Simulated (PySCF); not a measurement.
# C2H6OSi2: core binding energies at several levels of theory, part 2 of 4

PySCF 2.14.0. Atoms count from 0. The steps go on from the part before.

## (4) Core-electron binding energies: PBE0, X2C

Job settings and geometry (Å):

```
{"job": {"kind": "xps", "xc": "PBE0"}, "charge": 0, "multiplicity": 1}
C      2.178907     0.101465     1.305489
C      1.480513    -0.385610     0.433328
Si     0.286892    -0.998675    -0.829902
Si    -1.479996     0.535416    -0.545775
O     -1.448869     0.966318     1.066264
H      2.818747     0.513729     2.066216
H     -0.084320    -2.405739    -0.493004
H      0.929558    -0.969279    -2.177749
H     -2.820322    -0.046033    -0.838264
H     -1.257067     1.701569    -1.458618
H     -0.565920     0.961112     1.456252
```

Level: delta-SCF UKS PBE0, pcX-2 on the ionised atom, pcseg-1 elsewhere, spin-free X2C.

Standard output:

```text
ground state, core basis on atom 0 (C), 139 functions
  cycle   1  E = -734.62230160  |g| = 6.92e-01
  cycle   2  E = -734.46845630  |g| = 1.11e+00
  cycle   3  E = -734.71779394  |g| = 9.76e-02
  cycle   4  E = -734.71970176  |g| = 3.45e-02
  cycle   5  E = -734.72002892  |g| = 5.52e-03
  cycle   6  E = -734.72003951  |g| = 1.38e-03
  cycle   7  E = -734.72003852  |g| = 1.21e-03
  cycle   8  E = -734.72003840  |g| = 1.18e-04
  E(ground) = -734.71980485 Eh
hole in C 1s of atom 0
  cycle   1  E = -723.47595425  |g| = 1.51e+00
  cycle   2  E = -721.48405994  |g| = 2.23e+00
  cycle   3  E = -723.89097824  |g| = 4.81e-01
  cycle   4  E = -723.97457769  |g| = 4.05e-01
  cycle   5  E = -724.04017470  |g| = 1.58e-01
  cycle   6  E = -724.05171729  |g| = 1.92e-02
  cycle   7  E = -724.05204506  |g| = 1.12e-02
  cycle   8  E = -724.05218207  |g| = 7.19e-03
  cycle   9  E = -724.05226519  |g| = 3.72e-03
  cycle  10  E = -724.05233053  |g| = 1.24e-03
  cycle  11  E = -724.05233506  |g| = 3.88e-04
  E(ion) = -724.05206714 Eh   <S^2> = 0.8020   hole on atom = 1.000   binding energy = 290.284 eV
ground state, core basis on atom 1 (C), 139 functions
  cycle   1  E = -734.72085782  |g| = 6.16e-02
  cycle   2  E = -734.72032327  |g| = 5.11e-02
  cycle   3  E = -734.72044756  |g| = 4.60e-02
  cycle   4  E = -734.72099197  |g| = 1.42e-03
  cycle   5  E = -734.72099183  |g| = 2.58e-04
  E(ground) = -734.72077182 Eh
hole in C 1s of atom 1
  cycle   1  E = -723.48738322  |g| = 1.51e+00
  cycle   2  E = -722.62105502  |g| = 1.89e+00
  cycle   3  E = -723.92626291  |g| = 5.47e-01
  cycle   4  E = -724.01611010  |g| = 2.77e-01
  cycle   5  E = -724.05393642  |g| = 6.23e-02
  cycle   6  E = -724.05668612  |g| = 1.13e-02
  cycle   7  E = -724.05691062  |g| = 6.44e-03
  cycle   8  E = -724.05707599  |g| = 4.37e-03
  cycle   9  E = -724.05715600  |g| = 3.32e-03
  cycle  10  E = -724.05716805  |g| = 8.09e-04
  cycle  11  E = -724.05716920  |g| = 2.17e-04
  E(ion) = -724.05688171 Eh   <S^2> = 0.8082   hole on atom = 1.000   binding energy = 290.179 eV
ground state, core basis on atom 2 (Si), 150 functions
  cycle   1  E = -734.78159970  |g| = 2.08e-01
  cycle   2  E = -734.78164052  |g| = 2.62e-02
  cycle   3  E = -734.78157632  |g| = 2.68e-02
  cycle   4  E = -734.78170154  |g| = 1.25e-02
  cycle   5  E = -734.78173912  |g| = 1.26e-03
  cycle   6  E = -734.78173960  |g| = 1.51e-04
  E(ground) = -734.78164530 Eh
hole in Si 1s of atom 2
  cycle   1  E = -665.90989528  |g| = 4.38e+00
  cycle   2  E = -666.21634802  |g| = 1.94e+00
  cycle   3  E = -666.53991362  |g| = 9.05e-01
  cycle   4  E = -666.84716089  |g| = 5.30e-01
  cycle   5  E = -666.98778873  |g| = 1.29e-01
  cycle   6  E = -666.99600392  |g| = 3.67e-02
  cycle   7  E = -666.99653944  |g| = 1.32e-02
  cycle   8  E = -666.99661245  |g| = 3.31e-03
  cycle   9  E = -666.99661939  |g| = 3.93e-04
  E(ion) = -666.99648920 Eh   <S^2> = 0.7519   hole on atom = 1.000   binding energy = 1844.528 eV
hole in Si 2p of atom 2
  cycle   1  E = -730.51958811  |g| = 1.22e+00
  cycle   2  E = -730.43628888  |g| = 1.03e+00
  cycle   3  E = -730.72398814  |g| = 4.95e-01
  cycle   4  E = -730.84534821  |g| = 1.42e-01
  cycle   5  E = -730.85405693  |g| = 5.30e-02
  cycle   6  E = -730.85538547  |g| = 1.70e-02
  cycle   7  E = -730.85550885  |g| = 3.74e-03
  cycle   8  E = -730.85551610  |g| = 6.51e-04
  cycle   9  E = -730.85551665  |g| = 2.62e-04
  E(ion) = -730.85539681 Eh   <S^2> = 0.7526   hole on atom = 1.002   binding energy = 106.839 eV
  2p3/2 = 106.607 eV   2p1/2 = 107.223 eV
ground state, core basis on atom 3 (Si), 150 functions
  cycle   1  E = -734.78848661  |g| = 2.09e-01
  cycle   2  E = -734.78859654  |g| = 2.84e-02
  cycle   3  E = -734.78863367  |g| = 1.88e-02
  cycle   4  E = -734.78869013  |g| = 4.64e-03
  cycle   5  E = -734.78869449  |g| = 1.15e-03
  cycle   6  E = -734.78869552  |g| = 3.65e-04
  E(ground) = -734.78851879 Eh
hole in Si 1s of atom 3
  cycle   1  E = -665.91032683  |g| = 4.38e+00
  cycle   2  E = -666.26940797  |g| = 1.93e+00
  cycle   3  E = -666.76462401  |g| = 6.60e-01
  cycle   4  E = -666.92676947  |g| = 3.70e-01
  cycle   5  E = -666.97992176  |g| = 1.49e-01
  cycle   6  E = -666.99102284  |g| = 4.49e-02
  cycle   7  E = -666.99191118  |g| = 1.05e-02
  cycle   8  E = -666.99195999  |g| = 2.31e-03
  cycle   9  E = -666.99196290  |g| = 4.34e-04
  E(ion) = -666.99183334 Eh   <S^2> = 0.7519   hole on atom = 1.000   binding energy = 1844.842 eV
hole in Si 2p of atom 3
  cycle   1  E = -730.52281829  |g| = 1.22e+00
  cycle   2  E = -730.53128810  |g| = 9.61e-01
  cycle   3  E = -730.82023112  |g| = 2.59e-01
  cycle   4  E = -730.84450636  |g| = 1.42e-01
  cycle   5  E = -730.85257855  |g| = 5.52e-02
  cycle   6  E = -730.85403415  |g| = 2.11e-02
  cycle   7  E = -730.85423858  |g| = 2.35e-03
  cycle   8  E = -730.85424231  |g| = 8.08e-04
  cycle   9  E = -730.85424209  |g| = 2.13e-04
  E(ion) = -730.85408399 Eh   <S^2> = 0.7530   hole on atom = 1.002   binding energy = 107.061 eV
  2p3/2 = 106.829 eV   2p1/2 = 107.446 eV
ground state, core basis on atom 4 (O), 139 functions
  cycle   1  E = -734.74836310  |g| = 9.06e-02
  cycle   2  E = -734.74826862  |g| = 3.47e-02
  cycle   3  E = -734.74820109  |g| = 4.07e-02
  cycle   4  E = -734.74848396  |g| = 2.45e-03
  cycle   5  E = -734.74848338  |g| = 1.15e-03
  cycle   6  E = -734.74848456  |g| = 1.40e-04
  E(ground) = -734.74831311 Eh
hole in O 1s of atom 4
  cycle   1  E = -714.17450546  |g| = 2.23e+00
  cycle   2  E = -713.90478304  |g| = 2.05e+00
  cycle   3  E = -714.95898857  |g| = 3.04e-01
  cycle   4  E = -714.98429832  |g| = 1.15e-01
  cycle   5  E = -714.99055339  |g| = 5.76e-02
  cycle   6  E = -714.99205690  |g| = 2.21e-02
  cycle   7  E = -714.99231765  |g| = 2.22e-03
  cycle   8  E = -714.99232098  |g| = 8.19e-04
  cycle   9  E = -714.99232132  |g| = 2.28e-04
  E(ion) = -714.99230052 Eh   <S^2> = 0.7579   hole on atom = 1.000   binding energy = 537.588 eV
```

Run time: 64 s. Hardware: 1 thread of Arm Neoverse N1, shared host; peak memory 0.57 GiB.

Binding energies by hole, beside the orbital energy of the ground state; the difference holds orbital relaxation and, for a density functional, its self-interaction error:

```
       hole  stands for                   environment  ΔSCF (eV; 2p as the shell's mean)  −ε (eV)   ⟨S²⟩
  C1s on C0          C0        terminal alkyne carbon                             290.28    279.0  0.802
  C1s on C1          C1                 alkyne carbon                             290.18    278.7  0.808
Si1s on Si2         Si2  silicon bonded to C, Si, 2 H                            1844.53   1807.1  0.752
Si2p on Si2         Si2  silicon bonded to C, Si, 2 H                             106.81    100.0  0.753
Si1s on Si3         Si3  silicon bonded to O, Si, 2 H                            1844.84   1807.2  0.752
Si2p on Si3         Si3  silicon bonded to O, Si, 2 H                             107.03    100.1  0.753
  O1s on O4          O4        oxygen bonded to Si, H                             537.59    523.0  0.758
```

With the spin-orbit splitting: Si2 2p3/2 106.61, 2p1/2 107.22 eV; Si3 2p3/2 106.83, 2p1/2 107.45 eV. The table gives each 2p level as the mean over the whole 2p shell (two parts 2p3/2, one part 2p1/2), which differs a little from the single hole in the log.

## (5) Core-electron binding energies: PBE, X2C

Same as in step 4 but for these lines:

```diff
@@ -1,2 +1,2 @@
-{"job": {"kind": "xps", "xc": "PBE0"}, "charge": 0, "multiplicity": 1}
+{"job": {"kind": "xps", "xc": "PBE"}, "charge": 0, "multiplicity": 1}
 C      2.178907     0.101465     1.305489
```

Level: delta-SCF UKS PBE, pcX-2 on the ionised atom, pcseg-1 elsewhere, spin-free X2C.

Standard output:

```text
ground state, core basis on atom 0 (C), 139 functions
  cycle   1  E = -734.52097398  |g| = 8.28e-01
  cycle   2  E = -733.79557516  |g| = 1.98e+00
  cycle   3  E = -734.65017023  |g| = 2.23e-01
  cycle   4  E = -734.66101944  |g| = 1.11e-01
  cycle   5  E = -734.66344332  |g| = 5.81e-02
  cycle   6  E = -734.66408809  |g| = 3.04e-02
  cycle   7  E = -734.66435531  |g| = 3.27e-03
  cycle   8  E = -734.66435853  |g| = 4.93e-04
  E(ground) = -734.66402969 Eh
hole in C 1s of atom 0
  cycle   1  E = -723.43613495  |g| = 1.52e+00
  cycle   2  E = -718.94117366  |g| = 2.73e+00
  cycle   3  E = -723.33159610  |g| = 1.04e+00
  cycle   4  E = -723.64454035  |g| = 8.80e-01
  cycle   5  E = -723.94569716  |g| = 3.57e-01
  cycle   6  E = -724.00820356  |g| = 9.81e-02
  cycle   7  E = -724.01301831  |g| = 5.17e-02
  cycle   8  E = -724.01403404  |g| = 1.75e-02
  cycle   9  E = -724.01425697  |g| = 3.86e-03
  cycle  10  E = -724.01427119  |g| = 1.19e-03
  cycle  11  E = -724.01427362  |g| = 6.86e-04
  cycle  12  E = -724.01427265  |g| = 2.23e-04
  E(ion) = -724.01390632 Eh   <S^2> = 0.7814   hole on atom = 1.000   binding energy = 289.805 eV
ground state, core basis on atom 1 (C), 139 functions
  cycle   1  E = -734.66489649  |g| = 7.69e-02
  cycle   2  E = -734.66278619  |g| = 9.42e-02
  cycle   3  E = -734.66316100  |g| = 8.59e-02
  cycle   4  E = -734.66508840  |g| = 7.60e-03
  cycle   5  E = -734.66510669  |g| = 7.32e-04
  cycle   6  E = -734.66510785  |g| = 5.16e-04
  cycle   7  E = -734.66510636  |g| = 9.21e-05
  E(ground) = -734.66480121 Eh
hole in C 1s of atom 1
  cycle   1  E = -723.44564132  |g| = 1.53e+00
  cycle   2  E = -718.12118404  |g| = 2.97e+00
  cycle   3  E = -723.22323200  |g| = 1.14e+00
  cycle   4  E = -723.74664928  |g| = 7.76e-01
  cycle   5  E = -723.95566668  |g| = 3.62e-01
  cycle   6  E = -723.98840399  |g| = 2.01e-01
  cycle   7  E = -724.01641292  |g| = 4.11e-02
  cycle   8  E = -724.01721256  |g| = 1.56e-02
  cycle   9  E = -724.01738874  |g| = 3.40e-03
  cycle  10  E = -724.01740071  |g| = 1.30e-03
  cycle  11  E = -724.01740442  |g| = 6.35e-04
  cycle  12  E = -724.01740628  |g| = 2.34e-04
  E(ion) = -724.01701569 Eh   <S^2> = 0.7826   hole on atom = 1.000   binding energy = 289.741 eV
ground state, core basis on atom 2 (Si), 150 functions
  cycle   1  E = -734.72628772  |g| = 2.66e-01
  cycle   2  E = -734.72629087  |g| = 4.07e-02
  cycle   3  E = -734.72613182  |g| = 4.15e-02
  cycle   4  E = -734.72629270  |g| = 2.71e-02
  cycle   5  E = -734.72647732  |g| = 4.78e-03
  cycle   6  E = -734.72648358  |g| = 9.22e-04
  cycle   7  E = -734.72648293  |g| = 2.81e-04
  E(ground) = -734.72634206 Eh
hole in Si 1s of atom 2
  cycle   1  E = -665.88879896  |g| = 4.42e+00
  cycle   2  E = -663.82348329  |g| = 2.99e+00
  cycle   3  E = -661.61206532  |g| = 2.52e+00
  cycle   4  E = -666.71841563  |g| = 6.75e-01
  cycle   5  E = -666.59350207  |g| = 8.56e-01
  cycle   6  E = -666.95493541  |g| = 2.48e-01
  cycle   7  E = -666.98173726  |g| = 7.50e-02
  cycle   8  E = -666.98444487  |g| = 2.06e-02
  cycle   9  E = -666.98472791  |g| = 3.53e-03
  cycle  10  E = -666.98473500  |g| = 1.12e-03
  cycle  11  E = -666.98473530  |g| = 3.95e-04
  E(ion) = -666.98454791 Eh   <S^2> = 0.7514   hole on atom = 1.000   binding energy = 1843.348 eV
hole in Si 2p of atom 2
  cycle   1  E = -730.47446865  |g| = 1.23e+00
  cycle   2  E = -729.32778777  |g| = 1.78e+00
  cycle   3  E = -730.35614458  |g| = 9.30e-01
  cycle   4  E = -730.74062267  |g| = 3.69e-01
  cycle   5  E = -730.77765041  |g| = 2.75e-01
  cycle   6  E = -730.80997614  |g| = 7.86e-02
  cycle   7  E = -730.81333494  |g| = 1.61e-02
  cycle   8  E = -730.81346927  |g| = 4.66e-03
  cycle   9  E = -730.81348394  |g| = 9.66e-04
  cycle  10  E = -730.81348412  |g| = 2.00e-04
  E(ion) = -730.81331112 Eh   <S^2> = 0.7516   hole on atom = 1.002   binding energy = 106.479 eV
  2p3/2 = 106.242 eV   2p1/2 = 106.866 eV
ground state, core basis on atom 3 (Si), 150 functions
  cycle   1  E = -734.73281002  |g| = 2.68e-01
  cycle   2  E = -734.73283751  |g| = 4.76e-02
  cycle   3  E = -734.73279012  |g| = 4.13e-02
  cycle   4  E = -734.73308290  |g| = 1.51e-02
  cycle   5  E = -734.73313291  |g| = 5.64e-03
  cycle   6  E = -734.73314176  |g| = 1.56e-03
  cycle   7  E = -734.73314077  |g| = 2.10e-04
  E(ground) = -734.73289321 Eh
hole in Si 1s of atom 3
  cycle   1  E = -665.88844242  |g| = 4.42e+00
  cycle   2  E = -663.76455096  |g| = 2.79e+00
  cycle   3  E = -650.50216522  |g| = 3.71e+00
  cycle   4  E = -666.50695473  |g| = 9.81e-01
  cycle   5  E = -666.62914581  |g| = 9.25e-01
  cycle   6  E = -666.96265093  |g| = 1.58e-01
  cycle   7  E = -666.97020520  |g| = 1.26e-01
  cycle   8  E = -666.97604326  |g| = 8.26e-02
  cycle   9  E = -666.97958830  |g| = 1.35e-02
  cycle  10  E = -666.97969866  |g| = 1.50e-03
  cycle  11  E = -666.97969977  |g| = 6.60e-04
  cycle  12  E = -666.97970010  |g| = 1.48e-04
  E(ion) = -666.97951979 Eh   <S^2> = 0.7515   hole on atom = 1.000   binding energy = 1843.663 eV
hole in Si 2p of atom 3
  cycle   1  E = -730.47654140  |g| = 1.23e+00
  cycle   2  E = -728.46137650  |g| = 1.81e+00
  cycle   3  E = -730.15222140  |g| = 9.50e-01
  cycle   4  E = -730.78022645  |g| = 2.21e-01
  cycle   5  E = -730.73639318  |g| = 3.80e-01
  cycle   6  E = -730.80645371  |g| = 9.71e-02
  cycle   7  E = -730.81068299  |g| = 4.20e-02
  cycle   8  E = -730.81125567  |g| = 1.58e-02
  cycle   9  E = -730.81140980  |g| = 1.84e-03
  cycle  10  E = -730.81141310  |g| = 2.23e-04
  E(ion) = -730.81119399 Eh   <S^2> = 0.7519   hole on atom = 1.002   binding energy = 106.715 eV
  2p3/2 = 106.473 eV   2p1/2 = 107.098 eV
ground state, core basis on atom 4 (O), 139 functions
  cycle   1  E = -734.69216381  |g| = 1.13e-01
  cycle   2  E = -734.69169942  |g| = 5.75e-02
  cycle   3  E = -734.69102266  |g| = 8.42e-02
  cycle   4  E = -734.69229819  |g| = 1.43e-02
  cycle   5  E = -734.69234886  |g| = 5.86e-03
  cycle   6  E = -734.69235611  |g| = 4.24e-04
  E(ground) = -734.69210690 Eh
hole in O 1s of atom 4
  cycle   1  E = -714.12550766  |g| = 2.25e+00
  cycle   2  E = -712.24012961  |g| = 2.73e+00
  cycle   3  E = -714.70490349  |g| = 6.34e-01
  cycle   4  E = -714.79042042  |g| = 4.71e-01
  cycle   5  E = -714.90544301  |g| = 2.67e-01
  cycle   6  E = -714.93366270  |g| = 1.54e-01
  cycle   7  E = -714.94587847  |g| = 2.08e-02
  cycle   8  E = -714.94613223  |g| = 5.71e-03
  cycle   9  E = -714.94615722  |g| = 8.33e-04
  cycle  10  E = -714.94615766  |g| = 2.19e-04
  E(ion) = -714.94611436 Eh   <S^2> = 0.7564   hole on atom = 1.000   binding energy = 537.316 eV
```

Run time: 35 s. Hardware: 1 thread of Arm Neoverse N1, shared host; peak memory 0.57 GiB.

Binding energies by hole, beside the orbital energy of the ground state; the difference holds orbital relaxation and, for a density functional, its self-interaction error:

```
       hole  stands for                   environment  ΔSCF (eV; 2p as the shell's mean)  −ε (eV)   ⟨S²⟩
  C1s on C0          C0        terminal alkyne carbon                             289.80    269.6  0.781
  C1s on C1          C1                 alkyne carbon                             289.74    269.4  0.783
Si1s on Si2         Si2  silicon bonded to C, Si, 2 H                            1843.35   1783.9  0.751
Si2p on Si2         Si2  silicon bonded to C, Si, 2 H                             106.45     94.4  0.752
Si1s on Si3         Si3  silicon bonded to O, Si, 2 H                            1843.66   1784.0  0.751
Si2p on Si3         Si3  silicon bonded to O, Si, 2 H                             106.68     94.6  0.752
  O1s on O4          O4        oxygen bonded to Si, H                             537.32    510.6  0.756
```

With the spin-orbit splitting: Si2 2p3/2 106.24, 2p1/2 106.87 eV; Si3 2p3/2 106.47, 2p1/2 107.10 eV. The table gives each 2p level as the mean over the whole 2p shell (two parts 2p3/2, one part 2p1/2), which differs a little from the single hole in the log.

(Continued in part 3 of 4.)
